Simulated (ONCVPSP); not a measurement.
# Pseudopotential generation for C: ONCV, PBEsol

Aim: build the potential from the settings below, then test how well it stands in for the atom: other configurations, scattering, ghost states and the plane-wave cutoff that it needs.

Method: ONCVPSP 4.0.1.1 (patched build), PBEsol, scalar-relativistic.

## 1. The atom and the settings

Typed settings, in words:

| Property | Result |
| --- | --- |
| element | carbon (C, Z = 6) |
| type | optimised norm-conserving Vanderbilt (ONCV) |
| frozen core | [He] |
| valence charge | 4 |
| reference configuration | 2s2 2p2 |
| partial waves | 2s: rc 1.05 bohr, ncon 3, nbas 6, qcut 6.5 1/bohr, 1 projector; 2p: rc 3.00 bohr, ncon 5, nbas 9, qcut 3.8 1/bohr, 2 projectors, debl 3.9 Ha; d scattering state at 0.05 Ha: rc 2.90 bohr, ncon 4, nbas 8, qcut 3.1 1/bohr, 2 projectors, debl 2.9 Ha |
| local potential | polynomial inside 0.75 bohr (lpopt 2, dvloc0 0 Ha) |
| core correction | not asked for |

The outer shells as boxes (Hund's rule for the drawing; the calculation is spin-unpolarised):

```
[He] core
2s [↑↓]
2p [↑ ][↑ ][  ]
```

## 2. Generation

File C.dat:

```
# ATOM AND REFERENCE CONFIGURATION
# atsym  z   nc   nv     iexc    psfile
  C 6.00    1    2  -116133      upf
#
#   n    l    f
    1    0    2.00
    2    0    2.00
    2    1    2.00
#
# PSEUDOPOTENTIAL AND OPTIMIZATION
# lmax
    2
#
#   l,   rc,      ep,       ncon, nbas, qcut
    0    1.05    0.00    3    6    6.50
    1    3.00    0.00    5    9    3.80
    2    2.90    0.05    4    8    3.10
#
# LOCAL POTENTIAL
# lloc, lpopt,  rc(5),   dvloc0
    4    2    0.75    0.00
#
# VANDERBILT-KLEINMAN-BYLANDER PROJECTORs
# l, nproj, debl
    0    1    3.60
    1    2    3.90
    2    2    2.90
#
# MODEL CORE CHARGE
# icmod, fcfact, rcfact
    0    0.00    0.00
#
# LOG DERIVATIVE ANALYSIS
# epsh1, epsh2, depsh
   -2.00    5.00    0.02
#
# OUTPUT GRID
# rlmax, drl
    6.00    0.01
#
# TEST CONFIGURATIONS
# ncnf
    4
# nvcnf
#   n    l    f
    2
    2    0    2.00
    2    1    1.00
#
    2
    2    0    2.00
    2    1    0.00
#
    2
    2    0    1.00
    2    1    0.00
#
    2
    2    0    1.00
    2    1    3.00
#
```

Run with:

```bash
oncvpsp.x < C.dat > C.out
```

The output, C.out (without the consistency checks and plot data):

```text
ONCVPSP  (Optimized Norm-Conservinng Vanderbilt PSeudopotential)
scalar-relativistic version 4.0.1.1, modified

#   n    l    f        energy (Ha)
    1    0    2.00    -9.9974744E+00
    2    0    2.00    -5.0156560E-01
    2    1    2.00    -1.9233060E-01

Reference configufation results
  iterations    25
  all-electron total energy (Ha)   -3.75933575D+01

Begin loop to  construct optimized pseudo wave functions
and semi-local pseudopoentials for all angular momenta

Calculating optimized projector #   1

 for l=   0

    Fraction of norm inside rc  0.234398
    Optimizing pswf for qcut=   6.49 a_B^-1,  ecut=  21.06 Ha
    Residual kinetic energy error=  4.19D-04 Ha

    Energy error per electron        Cutoff
         Ha          eV             Ha
         0.01000     0.27211       11.98
         0.00100     0.02721       18.52
         0.00010     0.00272       42.93
         0.00001     0.00027       86.70

   Wellstate for l =  1  n =  6
     eigenvalue =   3.7077
     asymptotic potential =   4.2077
     half-point radius =  4.7421

Calculating optimized projector #   1

 for l=   1

    Fraction of norm inside rc  0.886750
    Optimizing pswf for qcut=   3.79 a_B^-1,  ecut=   7.19 Ha
    Residual kinetic energy error=  3.68D-04 Ha

    Energy error per electron        Cutoff
         Ha          eV             Ha
         0.01000     0.27211        4.99
         0.00100     0.02721        6.70
         0.00010     0.00272       16.31
         0.00001     0.00027       28.27

Calculating optimized projector #   2

 for l=   1

    Fraction of norm inside rc  0.250474
    Optimizing pswf for qcut=   3.79 a_B^-1,  ecut=   7.19 Ha
    Residual kinetic energy error=  9.58D-02 Ha

    Energy error per electron        Cutoff
         Ha          eV             Ha
         0.01000     0.27211       19.60
         0.00100     0.02721       35.25
         0.00010     0.00272       39.16
         0.00001     0.00027       45.63

   Wellstate for l =  2  n =  3
     eigenvalue =   0.0500
     asymptotic potential =   0.5500
     half-point radius = 33.5961

   Wellstate for l =  2  n =  6
     eigenvalue =   2.9500
     asymptotic potential =   3.4500
     half-point radius =  5.0724

Calculating optimized projector #   1

 for l=   2

    Fraction of norm inside rc  0.001792
    Optimizing pswf for qcut=   3.10 a_B^-1,  ecut=   4.79 Ha
    Residual kinetic energy error=  3.98D-07 Ha

    Energy error per electron        Cutoff
         Ha          eV             Ha
         0.01000     0.27211        0.04
         0.00100     0.02721        0.27
         0.00010     0.00272        0.99
         0.00001     0.00027        2.52

Calculating optimized projector #   2

 for l=   2

    Fraction of norm inside rc  0.249016
    Optimizing pswf for qcut=   3.10 a_B^-1,  ecut=   4.79 Ha
    Residual kinetic energy error=  1.26D-01 Ha

    Energy error per electron        Cutoff
         Ha          eV             Ha
         0.01000     0.27211        7.42
         0.00100     0.02721       30.81
         0.00010     0.00272       36.82
         0.00001     0.00027       46.08

Construct Vanderbilt / Kleinmman-Bylander projectors

B matrix Hermiticity error, ll=   1
   1   2   -5.4567E-05

  Orthonormal projector coefficients -1.5208E+01 -1.1238E+00

B matrix Hermiticity error, ll=   2
   1   2   -1.5754E-06

  Orthonormal projector coefficients  5.9681E+00 -1.0337E+00

Pseudoatom total energy   -5.204271

Diagnostic tests using Vanderbilt-Kleinman-Bylander pseudopotentials
  1 or more projectors used as specified by nproj input data

   l    rcore       rmatch      e in        delta e   norm test  slope test

   0   1.0519859   1.0839265  -0.5015656   0.0000158   1.0000166   0.9998220

   1   3.0147724   3.1063074  -0.1923306  -0.0000001   1.0001307   1.0001324
   1   3.0147724   3.1063074   3.7076694   0.0000184   1.0000111   1.0000111

   2   2.9084838   2.9967916   0.0500000   0.0000006   1.0000006   1.0000006
   2   2.9084838   2.9967916   2.9500000   0.0000151   1.0000104   1.0000104

 Testing for bound ghosts
   n   l    E NL Schr. Eq   E Basis Diag.   E Cutoff

   1   0       -0.501550       -0.441190     67.87

       1                       -4.928532     43.52  WARNING - GHOST(-)
   2   1       -0.192331       -0.192263     43.52

 Testing for highly-localized positive-energy ghosts
       l    <radius>/rc     E Basis Diag.   E Cutoff

       2        0.602144       13.150575     40.29  WARNING - GHOST(+)

Test configuration 0

   n   l     f        eae           eps        diff
   1   0  2.0000   -9.99747441
   2   0  2.0000   -0.50156560   -0.50154983    1.58D-05
   2   1  2.0000   -0.19233060   -0.19233069   -8.81D-08

    Total energies and differences
      AE_ref= -3.75933575D+01  AE_tst= -3.75933575D+01  dif=  0.00D+00
      PS_ref= -5.20427108D+00  PS_tst= -5.20427108D+00  dif=  0.00D+00
      PSP excitation error=  0.00D+00

Test configuration 1

   n   l     f        eae           eps        diff
   1   0  2.0000  -10.54785737
   2   0  2.0000   -0.94151944   -0.93817456    3.34D-03
   2   1  1.0000   -0.62131130   -0.60475108    1.66D-02

    Total energies and differences
      AE_ref= -3.75933575D+01  AE_tst= -3.71968820D+01  dif=  3.96D-01
      PS_ref= -5.20427108D+00  PS_tst= -4.81254652D+00  dif=  3.92D-01
      PSP excitation error=  4.75D-03

Test configuration 2

   n   l     f        eae           eps        diff
   1   0  2.0000  -11.28617539
   2   0  2.0000   -1.47651988   -1.43599354    4.05D-02

    Total energies and differences
      AE_ref= -3.75933575D+01  AE_tst= -3.63142155D+01  dif=  1.28D+00
      PS_ref= -5.20427108D+00  PS_tst= -3.97595536D+00  dif=  1.23D+00
      PSP excitation error=  5.08D-02

Test configuration 3

   n   l     f        eae           eps        diff
   1   0  2.0000  -12.14149460
   2   0  1.0000   -2.05186602   -1.99902009    5.28D-02

    Total energies and differences
      AE_ref= -3.75933575D+01  AE_tst= -3.45515773D+01  dif=  3.04D+00
      PS_ref= -5.20427108D+00  PS_tst= -2.25981268D+00  dif=  2.94D+00
      PSP excitation error=  9.73D-02

Test configuration 4

   n   l     f        eae           eps        diff
   1   0  2.0000  -10.03223772
   2   0  1.0000   -0.51835365   -0.52856852   -1.02D-02
   2   1  3.0000   -0.20829032   -0.21488634   -6.60D-03

    Total energies and differences
      AE_ref= -3.75933575D+01  AE_tst= -3.72836880D+01  dif=  3.10D-01
      PS_ref= -5.20427108D+00  PS_tst= -4.89277985D+00  dif=  3.11D-01
      PSP excitation error= -1.82D-03
```

Run time: 3.2 s. Hardware: 1 thread of Neoverse-V1, shared host.

Partial waves on a coarse radial grid (AE all-electron, PS pseudo):

| r (bohr) | 2s AE | 2s PS |
| --- | --- | --- |
| 0.150 | -0.3479 | 0.0777 |
| 0.300 | -0.1539 | 0.1784 |
| 0.450 | 0.1447 | 0.3084 |
| 0.600 | 0.4090 | 0.4580 |
| 0.750 | 0.6044 | 0.6075 |
| 0.900 | 0.7301 | 0.7283 |
| 1.050 | 0.7967 | 0.7967 |
| 1.200 | 0.8182 | 0.8182 |
| 1.350 | 0.8074 | 0.8074 |
| 1.500 | 0.7750 | 0.7750 |
| 1.650 | 0.7290 | 0.7290 |
| 1.800 | 0.6754 | 0.6754 |
| 1.950 | 0.6185 | 0.6185 |
| 2.100 | 0.5612 | 0.5613 |
| 2.250 | 0.5055 | 0.5055 |
| 2.400 | 0.4525 | 0.4526 |
| 2.550 | 0.4031 | 0.4031 |
| 2.700 | 0.3576 | 0.3576 |
| 2.850 | 0.3161 | 0.3161 |
| 3.000 | 0.2786 | 0.2786 |
| 3.150 | 0.2450 | 0.2450 |
| 3.300 | 0.2149 | 0.2149 |
| 3.450 | 0.1882 | 0.1882 |
| 3.600 | 0.1646 | 0.1646 |
| 3.750 | 0.1438 | 0.1438 |
| 3.900 | 0.1254 | 0.1254 |

## 3. The configuration tests of the same run

The tests as a table, with energies relative to 2s2 2p2.

```csv
valence configuration,charge,ΔE all-electron (eV),error AE − PS (meV)
2s2 2p1,+1,10.789,+129
2s2 2p0,+2,34.807,+1382
2s1 2p0,+3,82.770,+2648
2s1 2p3,0,8.427,-50
```

## 4. Scattering by logarithmic derivatives

Taken from the files of the generation run. The phase is arctan(r·R′/R) of the radial function R, unwrapped, with energies in Ha. A pole is an energy at which the radial function vanishes at the test radius. The pseudo phase is shifted by a multiple of π to meet the all-electron one at the reference energy. Levels narrower than the energy grid can be missing from the poles. The last column is the largest difference on the grid between −0.5 and +0.5 Ha.

```tsv
channel	radius (bohr)	reference (Ha)	poles AE	poles PS	window around the reference with phases within 0.05 rad (Ha)	largest difference near zero (rad)
s	1.06	-0.50	none	4.21	below 3.8	0.004
p	3.05	-0.19	-0.09, 1.55, 4.32	-0.07, 2.02, 4.46	-0.2 to -0.1	0.571
d	2.94	0.05	1.21, 3.62	1.22, 3.66	below 1.9	0.003
```

Phases (rad) along the scan:

| E (Ha) | p AE | p PS | d AE | d PS |
| --- | --- | --- | --- | --- |
| -1.98 | 1.370 | 1.392 | 1.377 | 1.377 |
| -1.62 | 1.342 | 1.369 | 1.355 | 1.355 |
| -1.26 | 1.300 | 1.335 | 1.325 | 1.325 |
| -0.90 | 1.222 | 1.274 | 1.279 | 1.279 |
| -0.54 | 0.995 | 1.098 | 1.200 | 1.200 |
| -0.18 | -1.273 | -1.272 | 1.024 | 1.024 |
| 0.18 | -2.017 | -1.813 | 0.386 | 0.386 |
| 0.54 | -3.596 | -2.219 | -1.002 | -0.998 |
| 0.90 | -4.437 | -3.760 | -1.422 | -1.417 |
| 1.26 | -4.627 | -4.434 | -1.593 | -1.585 |
| 1.62 | -4.730 | -4.608 | -1.760 | -1.741 |
| 1.98 | -4.831 | -4.704 | -2.289 | -2.197 |
| 2.34 | -5.037 | -4.801 | -4.186 | -4.152 |
| 2.70 | -6.496 | -5.075 | -4.521 | -4.520 |
| 3.06 | -7.562 | -7.401 | -4.625 | -4.625 |
| 3.42 | -7.722 | -7.715 | -4.686 | -4.683 |
| 3.78 | -7.790 | -7.790 | -4.734 | -4.726 |
| 4.14 | -7.835 | -7.829 | -4.787 | -4.766 |
| 4.50 | -7.873 | -7.856 | -4.868 | -4.811 |
| 4.86 | -7.914 | -7.879 | -5.087 | -4.872 |

## 5. Plane-wave cutoff and ghosts

Read off the output, the cutoffs (Ha) at which the residual kinetic energy of the hardest occupied pseudo-wave falls to 1 and 0.1 mHa per electron: 19 Ha and 43 Ha.

The program's own ghost test: GHOST(-) flagged for p at -134.1 eV; GHOST(+) flagged for d at 357.8 eV.

Cutoff (Ha) at which the first wave of each channel reaches a given error (Ha per electron):

| error | s | p | d |
| --- | --- | --- | --- |
| 1.0e-02 | 12.0 | 5.0 | 0.0 |
| 3.2e-03 | 15.6 | 5.8 | 0.1 |
| 1.0e-03 | 18.5 | 6.7 | 0.3 |
| 3.2e-04 | 22.6 | 7.7 | 0.5 |
| 1.0e-04 | 42.9 | 16.3 | 1.0 |
| 3.2e-05 | 73.8 | 25.5 | 1.7 |
| 1.0e-05 | 86.7 | 28.3 | 2.5 |

## 6. What came out

```
                                                quantity                   value
  cutoffs for 1 and 0.1 mHa per electron, occupied waves         19 Ha and 43 Ha
                                            bound ghosts         p at -134.11 eV
                                          GHOST(+) flags             d at 358 eV
                            largest test error (AE − PS)  +2648 meV, for 2s1 2p0
largest phase difference near zero energy, channels read               0.571 rad
```

**Reading.** A bound ghost (p) makes it unfit for use: electrons can fall into a state that the atom doesn't have. By total energies transferability is poor: the largest error is 2648 meV on 82.8 eV, for 2s1 2p0. That test lies far up in energy; among those under 40 eV, nearer to bonding, the largest error is 1382 meV. The potential is of middling hardness: the looser tolerance needs 19 Ha. At the looser tolerance the 2s wave is the slowest; 2p needs 7 Ha. Of the channels read, p scatters worst near zero energy, by up to 0.57 rad (at the energies tabulated). The program also flags highly localised states, GHOST(+) (d). All of this concerns the isolated atom, not yet a solid.
